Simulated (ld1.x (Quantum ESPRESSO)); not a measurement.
**A PAW potential for Pt, from input to tests**

Do these settings give a usable potential? It is generated, then checked for transferability, scattering, ghosts and hardness.

The numbers are computed with ld1.x (Quantum ESPRESSO) 7.5 (PBE, scalar-relativistic, spin-unpolarised reference atom).

## Step 1: Starting point

Typed settings, in words:

* element: platinum (Pt, Z = 78)
* type: PAW
* frozen core: [Kr] 4d10
* valence charge: 32
* reference configuration: 4f14 5s2 5p6 5d9 6s1 6p0
* partial waves: 5s (bound): rcut 1.60, rcutus 1.70 bohr; 6s (bound): rcut 1.60, rcutus 1.70 bohr; 5p (bound): rcut 1.45, rcutus 1.60 bohr; 6p (bound, empty): rcut 1.45, rcutus 1.60 bohr; 5d (bound): rcut 1.20, rcutus 1.60 bohr; 5d channel at 1.3 Ry: rcut 1.20, rcutus 1.60 bohr; 4f (bound): rcut 0.75, rcutus 1.00 bohr; 4f channel at -0.65 Ry: rcut 0.75, rcutus 1.00 bohr
* local potential: all-electron potential smoothed inside 1.00 bohr (lloc = -1)
* core correction: Bessel-smoothed model core inside 0.50 bohr
* augmentation charge: PSQ, inside the norm-conserving radii

An earlier all-electron run gives the scale for the radii.

All-electron outer shells of the reference configuration (PBE, scalar-relativistic, ld1.x):

| shell | level (eV) | outermost node (bohr) | outermost maximum (bohr) |
| --- | --- | --- | --- |
| 4p | -519.93 | 0.22 | 0.41 |
| 4d | -306.83 | 0.20 | 0.42 |
| 5s | -101.82 | 0.49 | 0.87 |
| 4f | -70.08 | – | 0.38 |
| 5p | -56.02 | 0.53 | 0.98 |
| 5d | -6.14 | 0.57 | 1.26 |
| 6s | -5.66 | 1.14 | 2.38 |
| 6p | -0.84 | 1.36 | 3.69 |

## Step 2: Generating the potential

File Pt.in:

```
 &input
   title='Pt', zed=78., rel=1, dft='PBE', iswitch=3,
   config='[Xe] 4f14 5d9 6s1 6p0',
   nld=4, rlderiv=1.85, eminld=-9.0, emaxld=5.0, deld=0.04
 /
 &inputp
   pseudotype=3, lpaw=.true., tm=.true., lloc=-1, rcloc=1.00,
   nlcc=.true., new_core_ps=.true., rcore=0.50,
   which_augfun='PSQ', rmatch_augfun_nc=.true.,
   file_pseudopw='Pt.UPF', file_wfcaegen='ae.wfc', file_wfcncgen='nc.wfc', file_beta='beta', file_chi='chi', file_wfcusgen='us.wfc'
 /
8
5S  1  0   2.00   0.00  1.60  1.70  0.0
6S  2  0   1.00   0.00  1.60  1.70  0.0
5P  2  1   6.00   0.00  1.45  1.60  0.0
6P  3  1   0.00   0.00  1.45  1.60  0.0
5D  3  2   9.00   0.00  1.20  1.60  0.0
5D  3  2   0.00   1.30  1.20  1.60  0.0
4F  4  3  14.00   0.00  0.75  1.00  0.0
4F  4  3   0.00  -0.65  0.75  1.00  0.0
 &test
   configts(1)='4f14 5s2 5p6 5d9 6s1 6p0'
 /
```

Started as:

```
$ ld1.x < Pt.in > Pt.out
```

What the program wrote to Pt.out (without the banner and most projector matrices):

```text
     Program LD1 v.7.5
     --------------------------- All-electron run ----------------------------

     Pt
     scalar relativistic calculation

     atomic number is 78.00
     dft =PBE   lsd =0 sic =0 latt =0  beta=0.20 tr2=1.0E-14
     Exchange-correlation= PBE
                           (   1   4   3   4   0   0   0)
     mesh =1277 r(mesh) =  98.81913 a.u. xmin = -7.00 dx = 0.01250
     1 Ry =  13.60569312 eV, c = 137.03599908

     n l     nl                  e(Ry)          e(Ha)          e(eV)
     1 0     1S 1( 2.00)     -5765.1789     -2882.5894    -78439.2542
     2 0     2S 1( 2.00)     -1012.7710      -506.3855    -13779.4512
     2 1     2P 1( 6.00)      -877.5779      -438.7889    -11940.0552
     3 0     3S 1( 2.00)      -237.8928      -118.9464     -3236.6959
     3 1     3P 1( 6.00)      -198.5305       -99.2653     -2701.1453
     4 0     4S 1( 2.00)       -51.1201       -25.5601      -695.5248
     4 1     4P 1( 6.00)       -38.2145       -19.1072      -519.9347
     3 2     3D 1(10.00)      -155.8883       -77.9441     -2120.9682
     5 0     5S 1( 2.00)        -7.4835        -3.7418      -101.8186
     5 1     5P 1( 6.00)        -4.1173        -2.0586       -56.0182
     4 2     4D 1(10.00)       -22.5518       -11.2759      -306.8335
     4 3     4F 1(14.00)        -5.1506        -2.5753       -70.0775
     5 2     5D 1( 9.00)        -0.4514        -0.2257        -6.1410
     6 0     6S 1( 1.00)        -0.4159        -0.2080        -5.6590
     6 1     6P 1( 0.00)        -0.0618        -0.0309        -0.8404

     final scf error:  8.4E-15 reached in  33 iterations

     Etot =  -36827.040744 Ry,  -18413.520372 Ha, -501057.414987 eV

     Ekin =   41083.472486 Ry,   20541.736243 Ha,  558969.119073 eV
     Encl =  -91527.342179 Ry,  -45763.671089 Ha,-1245292.930048 eV
     Eh   =   14325.193858 Ry,    7162.596929 Ha,  194904.191556 eV
     Exc  =    -708.364909 Ry,    -354.182454 Ha,   -9637.795568 eV

     normalization and overlap integrals

     s(1S/1S) =  1.000000  <r> =   0.0171  <r2> =    0.0004  r(max) =   0.0106
     s(2S/2S) =  1.000000  <r> =   0.0723  <r2> =    0.0062  r(max) =   0.0612
     s(2P/2P) =  1.000000  <r> =   0.0652  <r2> =    0.0052  r(max) =   0.0507
     s(3S/3S) =  1.000000  <r> =   0.1871  <r2> =    0.0400  r(max) =   0.1726
     s(3P/3P) =  1.000000  <r> =   0.1882  <r2> =    0.0411  r(max) =   0.1726
     s(4S/4S) =  1.000000  <r> =   0.4150  <r2> =    0.1944  r(max) =   0.3890
     s(4P/4P) =  1.000000  <r> =   0.4419  <r2> =    0.2219  r(max) =   0.4089
     s(3D/3D) =  1.000000  <r> =   0.1704  <r2> =    0.0340  r(max) =   0.1396
     s(5S/5S) =  1.000000  <r> =   0.9525  <r2> =    1.0184  r(max) =   0.8657
     s(5P/5P) =  1.000000  <r> =   1.1047  <r2> =    1.3824  r(max) =   0.9810
     s(4D/4D) =  1.000000  <r> =   0.4682  <r2> =    0.2534  r(max) =   0.4193
     s(4F/4F) =  1.000000  <r> =   0.5162  <r2> =    0.3247  r(max) =   0.3842
     s(5D/5D) =  1.000000  <r> =   1.6991  <r2> =    3.5189  r(max) =   1.2596
     s(6S/6S) =  1.000000  <r> =   2.9330  <r2> =    9.9362  r(max) =   2.3828
     s(6P/6P) =  1.000000  <r> =   5.0579  <r2> =   31.0052  r(max) =   3.6906

     ------------------------ End of All-electron run ------------------------

     --------------------- Generating PAW atomic setup --------------------

      Generating local potential from pseudized AE potential:
      Matching radius rcloc =   1.0000

      Local pseudo, rcloc= 0.993 Estimated cut-off energy=    25.38 Ry

      Computing core charge for nlcc:

       r > 0.51 : true rho core
      Core charge pseudized with two Bessel functions
      Integrated core pseudo-charge :  26.52
      Wfc-us  5S rcutus= 1.679  Estimated cut-off energy=    20.21 Ry
      Wfc-us  6S rcutus= 1.679  Estimated cut-off energy=    40.91 Ry
      Wfc-us  5P rcutus= 1.597  Estimated cut-off energy=    33.12 Ry
      Wfc-us  6P rcutus= 1.597  Estimated cut-off energy=    58.85 Ry
      Wfc-us  5D rcutus= 1.597  Estimated cut-off energy=    44.67 Ry
      Wfc-us  5D rcutus= 1.597  Estimated cut-off energy=    51.05 Ry
      Wfc-us  4F rcutus= 0.993  Estimated cut-off energy=   165.26 Ry
      Wfc-us  4F rcutus= 0.993  Estimated cut-off energy=   274.82 Ry

     Required augmentation: PSQ   radius:    1.700000

     Q pseudized with Bessel functions
     Expected ecutrho=    1023.4515 due to l1=  3   l2=  3

     Estimated PAW energy =-1674.342093 Ryd

     The PAW screened D coefficients
    23.44729    16.12313     0.00000     0.00000     0.00000     0.00000
     0.00000     0.00000
    16.12313    10.02136     0.00000     0.00000     0.00000     0.00000
     0.00000     0.00000
     0.00000     0.00000     6.78681     2.19776     0.00000     0.00000
     0.00000     0.00000
     0.00000     0.00000     2.19776     0.61125     0.00000     0.00000
     0.00000     0.00000
     0.00000     0.00000     0.00000     0.00000     1.23317     1.00418
     0.00000     0.00000
     0.00000     0.00000     0.00000     0.00000     1.00418     0.83093
     0.00000     0.00000
     0.00000     0.00000     0.00000     0.00000     0.00000     0.00000
    -7.68733    -6.17740
     0.00000     0.00000     0.00000     0.00000     0.00000     0.00000
    -6.17740   -21.16482

     The PAW descreened D coefficients (US)
    12.52031     3.27495     0.00000     0.00000     0.00000     0.00000
     0.00000     0.00000
     3.27495     2.74309     0.00000     0.00000     0.00000     0.00000
     0.00000     0.00000
     0.00000     0.00000     2.87897    -2.50706     0.00000     0.00000
     0.00000     0.00000
     0.00000     0.00000    -2.50706    -0.55598     0.00000     0.00000
     0.00000     0.00000
     0.00000     0.00000     0.00000     0.00000     0.46690     0.37689
     0.00000     0.00000
     0.00000     0.00000     0.00000     0.00000     0.37689     0.33041
     0.00000     0.00000
     0.00000     0.00000     0.00000     0.00000     0.00000     0.00000
    25.61997     8.25161
     0.00000     0.00000     0.00000     0.00000     0.00000     0.00000
     8.25161   -21.69152

     ------------------- End of pseudopotential generation -------------------

     [... the all-electron block is printed once more ...]


     Computing logarithmic derivative in   1.84423
     Computing logarithmic derivative in   1.84423
     Computing the partial wave expansion
     R is outside the sphere for l=    0 j= 0.00
     R is outside the sphere for l=    0 j= 0.00
     R is outside the sphere for l=    1 j= 0.00
     R is outside the sphere for l=    1 j= 0.00
     R is outside the sphere for l=    2 j= 0.00
     R is outside the sphere for l=    2 j= 0.00
     R is outside the sphere for l=    3 j= 0.00
     R is outside the sphere for l=    3 j= 0.00

     ---------------------- Testing the pseudopotential ----------------------

     Pt
     scalar relativistic calculation

     atomic number is 78.00   valence charge is 32.00
     dft = SLA  PW   PBX  PBC   lsd =0 sic =0 latt =0  beta=0.20 tr2=1.0E-14
     mesh =1277 r(mesh) =  98.81913 xmin = -7.00 dx = 0.01250

     n l     nl             e AE (Ry)        e PS (Ry)    De AE-PS (Ry)
     4 3     4F   1(14.00)       -5.15060       -5.15057       -0.00003
     1 0     5S   1( 2.00)       -7.48353       -7.48350       -0.00003
     2 1     5P   1( 6.00)       -4.11726       -4.11725       -0.00001
     3 2     5D   1( 9.00)       -0.45135       -0.45135       -0.00000
     2 0     6S   1( 1.00)       -0.41593       -0.41592       -0.00001
     3 1     6P   1( 0.00)       -0.06177       -0.06177        0.00000

     eps = 2.0E-15  iter = 13

     Etot =  -36827.040744 Ry,  -18413.520372 Ha, -501057.414987 eV
     Etotps = -1674.342278 Ry,    -837.171139 Ha,  -22780.587215 eV

     Ekin =    1738.036975 Ry,     869.018487 Ha,   23647.197712 eV
     Encl =   -3679.599603 Ry,   -1839.799802 Ha,  -50063.503020 eV
     Ehrt =     975.585391 Ry,     487.792696 Ha,   13273.515445 eV
     Ecxc =    -708.365040 Ry,    -354.182520 Ha,   -9637.797351 eV
     (Ecc =    -132.080335 Ry,     -66.040168 Ha,   -1797.044510 eV)

     ---------------------- End of pseudopotential test ----------------------
```

Run time: 3.5 s. Hardware: 1 thread of Intel Xeon Platinum 8488C, shared host. This counts the later configuration tests of the new file too.

Partial waves on a coarse radial grid (AE all-electron, PS pseudo):

| r (bohr) | 4f AE | 4f PS | 6p AE | 6p PS |
| --- | --- | --- | --- | --- |
| 0.085 | 0.1524 | 0.0012 | -0.0211 | -0.0097 |
| 0.170 | 0.6941 | 0.0172 | -0.0521 | -0.0372 |
| 0.255 | 1.1777 | 0.0759 | 0.0527 | -0.0786 |
| 0.340 | 1.4016 | 0.1976 | 0.1021 | -0.1277 |
| 0.425 | 1.4108 | 0.3747 | 0.0722 | -0.1774 |
| 0.510 | 1.3004 | 0.5670 | 0.0038 | -0.2209 |
| 0.595 | 1.1407 | 0.7185 | -0.0675 | -0.2526 |
| 0.680 | 0.9711 | 0.7850 | -0.1230 | -0.2687 |
| 0.765 | 0.8115 | 0.7572 | -0.1567 | -0.2680 |
| 0.850 | 0.6698 | 0.6630 | -0.1691 | -0.2513 |
| 0.935 | 0.5483 | 0.5484 | -0.1635 | -0.2215 |
| 1.020 | 0.4462 | 0.4462 | -0.1443 | -0.1823 |
| 1.105 | 0.3617 | 0.3617 | -0.1153 | -0.1378 |
| 1.190 | 0.2923 | 0.2923 | -0.0800 | -0.0915 |
| 1.275 | 0.2358 | 0.2358 | -0.0412 | -0.0458 |
| 1.360 | 0.1901 | 0.1901 | -0.0009 | -0.0021 |
| 1.445 | 0.1532 | 0.1532 | 0.0395 | 0.0394 |
| 1.530 | 0.1234 | 0.1234 | 0.0790 | 0.0790 |
| 1.615 | 0.0995 | 0.0995 | 0.1168 | 0.1168 |
| 1.700 | 0.0802 | 0.0802 | 0.1526 | 0.1526 |
| 1.785 | 0.0647 | 0.0647 | 0.1861 | 0.1861 |
| 1.870 | 0.0523 | 0.0523 | 0.2173 | 0.2173 |
| 1.955 | 0.0422 | 0.0422 | 0.2460 | 0.2460 |
| 2.040 | 0.0342 | 0.0342 | 0.2724 | 0.2724 |
| 2.125 | 0.0276 | 0.0276 | 0.2965 | 0.2965 |
| 2.210 | 0.0224 | 0.0224 | 0.3184 | 0.3184 |

(Part 1 of 2 ends here.)
